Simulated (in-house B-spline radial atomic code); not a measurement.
# Mc¹⁰⁺: excited configurations

How much energy does it take to promote electrons of Mc¹⁰⁺ to other shells? Each configuration is solved by itself and compared with the reference.

Program: in-house B-spline radial atomic code version 1. Level of theory: Dirac-Hartree-Fock, average of configuration, Fermi nucleus, basis-set limit. These are calculated values, not measurements, unless marked.

## (1) What is computed

| Property | Result |
| --- | --- |
| element | moscovium (Z = 115) |
| charge | +10 |
| electrons | 105 |
| configuration | [Rn] 5f14 6d5 |
| Hamiltonian | Dirac-Coulomb |
| nucleus | Fermi, rms radius 6.104 fm |

The outer shells:

[Rn] 5f14 6d5
```
[Rn] core
5f [↑↓][↑↓][↑↓][↑↓][↑↓][↑↓][↑↓]
6d [↑ ][↑ ][↑ ][↑ ][↑ ]
```

The boxes draw the filling by Hund's rule, which heavy ions in jj coupling don't follow; these runs average over all states of the configuration.

The configuration is taken from the isoelectronic series, and need not be the lowest at this charge.

Input settings:

```ini
Z = 115
electrons = 105.0
configuration = [Rn] 5f14 6d5
hamiltonian = dirac
method = hf
spin_polarised = False
nucleus = fermi
rms_radius = 6.103572572549927
mass_number = 290
atomic_mass = 290.196235
speed_of_light = 137.035999084
```

This reference run was done before. Its total energy is -50922.618036 hartree, and its levels are (the highest eight at most):

```
orbital  occupation  energy (eV)  <r> (bohr)
  5d5/2           6      -494.38      0.5735
  6s1/2           2      -339.11      0.8618
  6p1/2           2      -290.33      0.9031
  5f5/2           6      -277.10      0.6436
  5f7/2           8      -268.87      0.6578
  6p3/2           4      -225.39       1.085
  6d3/2           2      -164.30       1.245
  6d5/2           3      -157.87       1.299
```

## (2) Configuration [Xe] 4f13 5d10 5f14 5g1 6s2 6p6 6d5

Settings: those of step 1 with these lines changed.

```diff
@@ -2,3 +2,3 @@
 electrons = 105.0
-configuration = [Rn] 5f14 6d5
+configuration = [Xe] 4f13 5d10 5f14 5g1 6s2 6p6 6d5
 hamiltonian = dirac
```

From the run's result record (rounded, not every field):

```text
{
  "status": "converged",
  "iterations": 10,
  "energy [hartree]": {"total": -50877.6538224, "kinetic": 74947.2114385, "nuclear": -142388.825969, "coulomb": 17263.8523467, "exact_exchange": -699.891639069},
  "breit [hartree]": {"gaunt": 98.68861, "retardation": -9.877182, "frequency_dependence": -2.867072},
  "qed [hartree]": {"uehling": -38.01989, "wichmann_kroll": 2.432732},
  "recoil [hartree]": 0.0443762,
  "orbitals [hartree, bohr; first row names the columns]": [
    ["name", "occ", "eps", "<r>"],
    ["1s1/2", 2.0, -7614.9771, 0.0093174],
    ["2s1/2", 2.0, -1582.9613, 0.038164],
    ["2p1/2", 2.0, -1544.0972, 0.029336],
    ["2p3/2", 4.0, -1079.0838, 0.043266],
    ["3s1/2", 2.0, -436.6019, 0.10165],
    ["3p1/2", 2.0, -417.2954, 0.093679],
    ["3p3/2", 4.0, -303.54906, 0.11839],
    ["3d3/2", 4.0, -273.17923, 0.10087],
    ["3d5/2", 6.0, -254.54823, 0.10748],
    ["4s1/2", 2.0, -133.53983, 0.21792],
    ["4p1/2", 2.0, -123.92525, 0.21311],
    ["4p3/2", 4.0, -90.757499, 0.25677],
    ["4d3/2", 4.0, -75.747013, 0.24787],
    ["4d5/2", 6.0, -70.516761, 0.25932],
    ["5s1/2", 2.0, -40.881569, 0.42989],
    ["5p1/2", 2.0, -36.423879, 0.43544],
    ["5p3/2", 4.0, -26.700486, 0.51785],
    ["4f5/2", 5.5714, -51.06496, 0.23949],
    ["4f7/2", 7.4286, -49.525488, 0.24482],
    ["5d3/2", 4.0, -20.087611, 0.54349],
    ["5d5/2", 6.0, -18.696139, 0.5673],
    ["5f5/2", 6.0, -10.648369, 0.62976],
    ["5f7/2", 8.0, -10.331518, 0.6434],
    ["5g7/2", 0.44444, -3.0831551, 1.2645],
    ["5g9/2", 0.55556, -3.077304, 1.2808],
    ["6s1/2", 2.0, -12.729239, 0.85315],
    ["6p1/2", 2.0, -10.91514, 0.89278],
    ["6p3/2", 4.0, -8.4597374, 1.0713],
    ["6d3/2", 2.0, -6.1765988, 1.2245],
    ["6d5/2", 3.0, -5.9296849, 1.2784]
  ],
  "sum_r [bohr^k]": {"-1": 1239.345, "1": 43.4692, "2": 33.85793},
  "energy_minus_base [hartree]": 44.9642132
}
```

It took 1.7 s on 1 thread, shared host.

energy_minus_base is the energy less that of the reference run.

## (3) [Xe] 4f14 5d9 5f14 6s2 6p6 6d5 10s1

Settings: those of step 2 with these lines changed.

```diff
@@ -2,3 +2,3 @@
 electrons = 105.0
-configuration = [Xe] 4f13 5d10 5f14 5g1 6s2 6p6 6d5
+configuration = [Xe] 4f14 5d9 5f14 6s2 6p6 6d5 10s1
 hamiltonian = dirac
```

From the record:

```text
{
  "status": "converged",
  "iterations": 10,
  "energy [hartree]": {"total": -50905.5385345, "kinetic": 74968.251765, "nuclear": -142449.148072, "coulomb": 17277.3511672, "exact_exchange": -701.993394732},
  "breit [hartree]": {"gaunt": 98.68802, "retardation": -9.873214, "frequency_dependence": -2.865041},
  "qed [hartree]": {"uehling": -38.0169, "wichmann_kroll": 2.432536},
  "recoil [hartree]": 0.044389,
  "orbitals [hartree, bohr; first row names the columns]": [
    ["name", "occ", "eps", "<r>"],
    ["1s1/2", 2.0, -7614.4257, 0.0093173],
    ["2s1/2", 2.0, -1582.3173, 0.038162],
    ["2p1/2", 2.0, -1543.4804, 0.029335],
    ["2p3/2", 4.0, -1078.418, 0.043262],
    ["3s1/2", 2.0, -435.8277, 0.10165],
    ["3p1/2", 2.0, -416.53112, 0.093684],
    ["3p3/2", 4.0, -302.80224, 0.11842],
    ["3d3/2", 4.0, -272.43283, 0.10091],
    ["3d5/2", 6.0, -253.80114, 0.10752],
    ["4s1/2", 2.0, -133.11549, 0.21832],
    ["4p1/2", 2.0, -123.49331, 0.21355],
    ["4p3/2", 4.0, -90.515446, 0.2575],
    ["4d3/2", 4.0, -75.488817, 0.249],
    ["4d5/2", 6.0, -70.302138, 0.26059],
    ["5s1/2", 2.0, -41.102109, 0.43157],
    ["5p1/2", 2.0, -36.632188, 0.43731],
    ["5p3/2", 4.0, -27.018757, 0.52019],
    ["4f5/2", 6.0, -50.679949, 0.23932],
    ["4f7/2", 8.0, -49.158754, 0.24467],
    ["5d3/2", 3.6, -20.475216, 0.54598],
    ["5d5/2", 5.4, -19.106881, 0.56965],
    ["5f5/2", 6.0, -11.049895, 0.63586],
    ["5f7/2", 8.0, -10.739563, 0.64933],
    ["6s1/2", 2.0, -13.214535, 0.85294],
    ["6p1/2", 2.0, -11.39423, 0.89191],
    ["6p3/2", 4.0, -8.9174369, 1.0657],
    ["6d3/2", 2.0, -6.6009249, 1.2118],
    ["6d5/2", 3.0, -6.3437583, 1.2635],
    ["10s1/2", 1.0, -1.4323393, 5.8044]
  ],
  "sum_r [bohr^k]": {"-1": 1239.869, "1": 47.72726, "2": 68.78385},
  "energy_minus_base [hartree]": 17.0795011
}
```

Run time: 1.6 s. Hardware: 1 thread, shared host.

Radial density 4πr²n(r) and radial functions P(r) = rR(r):

```
r (bohr)      4πr²n    5d5/2    6d5/2   10s1/2
 0.00162      132.5   0.0002   0.0001   0.0377
 0.00267      182.2   0.0008   0.0004   0.0404
 0.00439      214.6   0.0031   0.0014   0.0355
 0.00720      206.6   0.0117   0.0053   0.0172
  0.0118      178.6   0.0410   0.0186  -0.0169
  0.0194      202.8   0.1291   0.0586  -0.0517
  0.0320      232.2   0.3384   0.1532  -0.0409
  0.0525      194.8   0.6274   0.2824   0.0410
  0.0863      240.1   0.5467   0.2388   0.0650
   0.142      169.1  -0.4243  -0.2053  -0.0816
   0.233      175.9  -0.8265  -0.3344  -0.0099
   0.383      78.69   0.8914   0.4676   0.1232
   0.629      60.22   1.4476   0.1759  -0.1862
    1.03      22.67   0.3889  -1.0018   0.1341
    1.70      3.168   0.0184  -0.6863  -0.0059
    2.79    0.03363   0.0001  -0.0769  -0.0810
    4.58   0.006328   0.0000  -0.0007   0.0795
    7.53     0.1782   0.0000   0.0000  -0.4222
    12.4  5.053e-05   0.0000   0.0000  -0.0071
    20.3  1.359e-09   0.0000   0.0000   0.0000
```

Clear maxima of the radial density (full grid of the record): 0.0056, 0.032, 0.086, 0.18, 3.6, 5.9 bohr.

X-ray form factor of the spherical density:

```
sinθ/λ (1/Å)  f (electrons)
           0        105.000
         0.1        101.728
         0.2         95.742
         0.3         87.567
         0.4         78.991
         0.6         64.383
         0.8         53.877
           1         46.204
         1.4         35.845
         1.8         28.956
         2.5         20.253
           4         12.393
           6          7.914
```

## (4) Configuration [Xe] 4f14 5d9 5f14 6s2 6p6 6d5 10p1

Settings: those of step 3 with these lines changed.

```diff
@@ -2,3 +2,3 @@
 electrons = 105.0
-configuration = [Xe] 4f14 5d9 5f14 6s2 6p6 6d5 10s1
+configuration = [Xe] 4f14 5d9 5f14 6s2 6p6 6d5 10p1
 hamiltonian = dirac
```

From the record:

```text
{
  "status": "converged",
  "iterations": 10,
  "energy [hartree]": {"total": -50905.385355, "kinetic": 74967.8525808, "nuclear": -142446.743575, "coulomb": 17275.4969378, "exact_exchange": -701.991298552},
  "breit [hartree]": {"gaunt": 98.68804, "retardation": -9.873236, "frequency_dependence": -2.865138},
  "qed [hartree]": {"uehling": -38.01639, "wichmann_kroll": 2.432509},
  "recoil [hartree]": 0.04438857,
  "orbitals [hartree, bohr; first row names the columns]": [
    ["name", "occ", "eps", "<r>"],
    ["1s1/2", 2.0, -7614.4436, 0.0093173],
    ["2s1/2", 2.0, -1582.3349, 0.038162],
    ["2p1/2", 2.0, -1543.4983, 0.029335],
    ["2p3/2", 4.0, -1078.4359, 0.043262],
    ["3s1/2", 2.0, -435.84538, 0.10165],
    ["3p1/2", 2.0, -416.54913, 0.093684],
    ["3p3/2", 4.0, -302.82023, 0.11842],
    ["3d3/2", 4.0, -272.45077, 0.10091],
    ["3d5/2", 6.0, -253.81908, 0.10752],
    ["4s1/2", 2.0, -133.13317, 0.21832],
    ["4p1/2", 2.0, -123.51136, 0.21355],
    ["4p3/2", 4.0, -90.533459, 0.2575],
    ["4d3/2", 4.0, -75.506789, 0.249],
    ["4d5/2", 6.0, -70.320102, 0.26059],
    ["5s1/2", 2.0, -41.119644, 0.43157],
    ["5p1/2", 2.0, -36.650221, 0.43731],
    ["5p3/2", 4.0, -27.036646, 0.52018],
    ["4f5/2", 6.0, -50.697923, 0.23932],
    ["4f7/2", 8.0, -49.176725, 0.24467],
    ["5d3/2", 3.6, -20.49306, 0.54598],
    ["5d5/2", 5.4, -19.124673, 0.56965],
    ["5f5/2", 6.0, -11.067674, 0.63585],
    ["5f7/2", 8.0, -10.757323, 0.64932],
    ["6s1/2", 2.0, -13.231633, 0.85298],
    ["6p1/2", 2.0, -11.412013, 0.89185],
    ["6p3/2", 4.0, -8.9347882, 1.0656],
    ["6d3/2", 2.0, -6.6180967, 1.2117],
    ["6d5/2", 3.0, -6.3607907, 1.2634],
    ["10p1/2", 0.33333, -1.3433583, 6.1042],
    ["10p3/2", 0.66667, -1.2470358, 6.5777]
  ],
  "sum_r [bohr^k]": {"-1": 1239.848, "1": 48.34154, "2": 77.25052},
  "energy_minus_base [hartree]": 17.2326806
}
```

Wall time 1.7 s (1 thread, shared host).

## (5) [Xe] 4f13 5d10 5f14 6s2 6p6 6d5 8p1

Settings: those of step 4 with these lines changed.

```diff
@@ -2,3 +2,3 @@
 electrons = 105.0
-configuration = [Xe] 4f14 5d9 5f14 6s2 6p6 6d5 10p1
+configuration = [Xe] 4f13 5d10 5f14 6s2 6p6 6d5 8p1
 hamiltonian = dirac
```

From the record:

```text
{
  "status": "converged",
  "iterations": 10,
  "energy [hartree]": {"total": -50877.1927875, "kinetic": 74947.8930875, "nuclear": -142346.870726, "coulomb": 17221.4145314, "exact_exchange": -699.629680141},
  "breit [hartree]": {"gaunt": 98.69972, "retardation": -9.878793, "frequency_dependence": -2.867479},
  "qed [hartree]": {"uehling": -38.02035, "wichmann_kroll": 2.432765},
  "recoil [hartree]": 0.0443808,
  "orbitals [hartree, bohr; first row names the columns]": [
    ["name", "occ", "eps", "<r>"],
    ["1s1/2", 2.0, -7615.3469, 0.0093174],
    ["2s1/2", 2.0, -1583.3422, 0.038164],
    ["2p1/2", 2.0, -1544.4754, 0.029336],
    ["2p3/2", 4.0, -1079.4669, 0.043266],
    ["3s1/2", 2.0, -437.00183, 0.10165],
    ["3p1/2", 2.0, -417.69325, 0.093681],
    ["3p3/2", 4.0, -303.95376, 0.1184],
    ["3d3/2", 4.0, -273.57891, 0.10088],
    ["3d5/2", 6.0, -254.94981, 0.10748],
    ["4s1/2", 2.0, -133.9673, 0.21794],
    ["4p1/2", 2.0, -124.35152, 0.21313],
    ["4p3/2", 4.0, -91.190012, 0.25679],
    ["4d3/2", 4.0, -76.176806, 0.24789],
    ["4d5/2", 6.0, -70.948116, 0.25934],
    ["5s1/2", 2.0, -41.324148, 0.42982],
    ["5p1/2", 2.0, -36.864976, 0.43534],
    ["5p3/2", 4.0, -27.135493, 0.51756],
    ["4f5/2", 5.5714, -51.491621, 0.23953],
    ["4f7/2", 7.4286, -49.95308, 0.24485],
    ["5d3/2", 4.0, -20.516164, 0.54299],
    ["5d5/2", 6.0, -19.122186, 0.56667],
    ["5f5/2", 6.0, -11.057511, 0.62769],
    ["5f7/2", 8.0, -10.739173, 0.64109],
    ["6s1/2", 2.0, -13.117665, 0.85],
    ["6p1/2", 2.0, -11.293026, 0.88851],
    ["6p3/2", 4.0, -8.8012908, 1.0628],
    ["6d3/2", 2.0, -6.4839071, 1.2083],
    ["6d5/2", 3.0, -6.2262421, 1.26],
    ["8p1/2", 0.33333, -2.7763358, 2.9591],
    ["8p3/2", 0.66667, -2.4915305, 3.2961]
  ],
  "sum_r [bohr^k]": {"-1": 1238.98, "1": 45.20584, "2": 42.63409},
  "energy_minus_base [hartree]": 45.4252481
}
```

It took 1.5 s on 1 thread, shared host.

## (6) Run with [Xe] 4f14 5d9 5f14 6s2 6p6 6d5 7d1

Settings: those of step 5 with these lines changed.

```diff
@@ -2,3 +2,3 @@
 electrons = 105.0
-configuration = [Xe] 4f13 5d10 5f14 6s2 6p6 6d5 8p1
+configuration = [Xe] 4f14 5d9 5f14 6s2 6p6 6d5 7d1
 hamiltonian = dirac
```

From the record:

```text
{
  "status": "converged",
  "iterations": 10,
  "energy [hartree]": {"total": -50907.2994681, "kinetic": 74969.5620826, "nuclear": -142478.084259, "coulomb": 17303.2901336, "exact_exchange": -702.067425542},
  "breit [hartree]": {"gaunt": 98.68846, "retardation": -9.873354, "frequency_dependence": -2.865055},
  "qed [hartree]": {"uehling": -38.0162, "wichmann_kroll": 2.432496},
  "recoil [hartree]": 0.04439145,
  "orbitals [hartree, bohr; first row names the columns]": [
    ["name", "occ", "eps", "<r>"],
    ["1s1/2", 2.0, -7614.1692, 0.0093173],
    ["2s1/2", 2.0, -1582.0592, 0.038162],
    ["2p1/2", 2.0, -1543.2227, 0.029335],
    ["2p3/2", 4.0, -1078.1603, 0.043263],
    ["3s1/2", 2.0, -435.57208, 0.10165],
    ["3p1/2", 2.0, -416.27553, 0.093684],
    ["3p3/2", 4.0, -302.5474, 0.11842],
    ["3d3/2", 4.0, -272.17756, 0.10091],
    ["3d5/2", 6.0, -253.54608, 0.10752],
    ["4s1/2", 2.0, -132.8625, 0.21833],
    ["4p1/2", 2.0, -123.24073, 0.21355],
    ["4p3/2", 4.0, -90.263387, 0.25751],
    ["4d3/2", 4.0, -75.23706, 0.249],
    ["4d5/2", 6.0, -70.050546, 0.26059],
    ["5s1/2", 2.0, -40.852965, 0.43159],
    ["5p1/2", 2.0, -36.383922, 0.43732],
    ["5p3/2", 4.0, -26.771405, 0.52022],
    ["4f5/2", 6.0, -50.427741, 0.23933],
    ["4f7/2", 8.0, -48.906622, 0.24467],
    ["5d3/2", 3.6, -20.228835, 0.54603],
    ["5d5/2", 5.4, -18.860865, 0.56971],
    ["5f5/2", 6.0, -10.804854, 0.63616],
    ["5f7/2", 8.0, -10.494744, 0.64966],
    ["6s1/2", 2.0, -12.97496, 0.85348],
    ["6p1/2", 2.0, -11.157757, 0.89243],
    ["6p3/2", 4.0, -8.6860141, 1.0667],
    ["6d3/2", 2.0, -6.3749733, 1.2131],
    ["6d5/2", 3.0, -6.1195366, 1.2652],
    ["7d3/2", 0.4, -3.2440145, 2.3878],
    ["7d5/2", 0.6, -3.1604768, 2.4574]
  ],
  "sum_r [bohr^k]": {"-1": 1240.121, "1": 44.3717, "2": 37.96726},
  "energy_minus_base [hartree]": 15.3185675
}
```

Wall time 1.6 s (1 thread, shared host).

## (7) [Xe] 4f14 5d10 5f14 6s2 6p5 6d5 9s1

Settings: those of step 6 with these lines changed.

```diff
@@ -2,3 +2,3 @@
 electrons = 105.0
-configuration = [Xe] 4f14 5d9 5f14 6s2 6p6 6d5 7d1
+configuration = [Xe] 4f14 5d10 5f14 6s2 6p5 6d5 9s1
 hamiltonian = dirac
```

From the record:

```text
{
  "status": "converged",
  "iterations": 10,
  "energy [hartree]": {"total": -50915.5855691, "kinetic": 74973.9338483, "nuclear": -142508.978813, "coulomb": 17323.1374913, "exact_exchange": -703.678095693},
  "breit [hartree]": {"gaunt": 98.69042, "retardation": -9.874276, "frequency_dependence": -2.863481},
  "qed [hartree]": {"uehling": -38.01388, "wichmann_kroll": 2.432312},
  "recoil [hartree]": 0.04438034,
  "orbitals [hartree, bohr; first row names the columns]": [
    ["name", "occ", "eps", "<r>"],
    ["1s1/2", 2.0, -7613.8738, 0.0093173],
    ["2s1/2", 2.0, -1581.7338, 0.038162],
    ["2p1/2", 2.0, -1542.8983, 0.029335],
    ["2p3/2", 4.0, -1077.8353, 0.043263],
    ["3s1/2", 2.0, -435.27852, 0.10166],
    ["3p1/2", 2.0, -415.97651, 0.093689],
    ["3p3/2", 4.0, -302.25942, 0.11843],
    ["3d3/2", 4.0, -271.88541, 0.10091],
    ["3d5/2", 6.0, -253.25677, 0.10752],
    ["4s1/2", 2.0, -132.60636, 0.21835],
    ["4p1/2", 2.0, -122.9842, 0.21358],
    ["4p3/2", 4.0, -90.014313, 0.25757],
    ["4d3/2", 4.0, -74.99641, 0.24881],
    ["4d5/2", 6.0, -69.8124, 0.26039],
    ["5s1/2", 2.0, -40.689354, 0.43236],
    ["5p1/2", 2.0, -36.240193, 0.43859],
    ["5p3/2", 4.0, -26.683865, 0.52235],
    ["4f5/2", 6.0, -50.178002, 0.23944],
    ["4f7/2", 8.0, -48.657919, 0.24479],
    ["5d3/2", 4.0, -20.103908, 0.54841],
    ["5d5/2", 6.0, -18.748236, 0.57265],
    ["5f5/2", 6.0, -10.750495, 0.64092],
    ["5f7/2", 8.0, -10.448724, 0.65486],
    ["6s1/2", 2.0, -12.928029, 0.85671],
    ["6p1/2", 1.6667, -11.169427, 0.89728],
    ["6p3/2", 3.3333, -8.7510281, 1.073],
    ["6d3/2", 2.0, -6.4474149, 1.2247],
    ["6d5/2", 3.0, -6.193912, 1.2765],
    ["9s1/2", 1.0, -2.0026281, 4.1723]
  ],
  "sum_r [bohr^k]": {"-1": 1240.389, "1": 45.86842, "2": 50.34719},
  "energy_minus_base [hartree]": 7.03246652
}
```

It took 1.5 s on 1 thread, shared host.

## (8) All configurations in order

| net move | configuration | energy above the reference (eV) | largest <r> (bohr) |
| --- | --- | --- | --- |
| 6p → 9s | [Xe] 4f14 5d10 5f14 6s2 6p5 6d5 9s1 | 191.36 | 4.17 |
| 5d → 7d | [Xe] 4f14 5d9 5f14 6s2 6p6 6d5 7d1 | 416.84 | 2.46 |
| 5d → 10s | [Xe] 4f14 5d9 5f14 6s2 6p6 6d5 10s1 | 464.76 | 5.80 |
| 5d → 10p | [Xe] 4f14 5d9 5f14 6s2 6p6 6d5 10p1 | 468.93 | 6.58 |
| 4f → 5g | [Xe] 4f13 5d10 5f14 5g1 6s2 6p6 6d5 | 1223.54 | 1.28 |
| 4f → 8p | [Xe] 4f13 5d10 5f14 6s2 6p6 6d5 8p1 | 1236.08 | 3.30 |

Quantum defects of the promoted electron, δ = n − ζ/√(−2ε) with ζ = 11 and ε its orbital energy in hartree:

| promotion | δ |
| --- | --- |
| 6p → 9s | 3.504 |
| 5d → 7d | 2.648 |
| 5d → 10s | 3.501 |
| 5d → 10p | 3.123 |
| 4f → 8p | 3.164 |

The energies run from 191.36 eV (6p → 9s) to 1236.08 eV (4f → 8p). Koopmans' estimate of the ionisation threshold is 157.87 eV; 6 configurations exceed it by over 2 % and could autoionise. Two partly filled shells share a symmetry and can mix in the average, which may lower the energy, for: 5d → 7d; 5d → 10s; 5d → 10p. These are averages over configurations, without correlation, not spectroscopic levels.
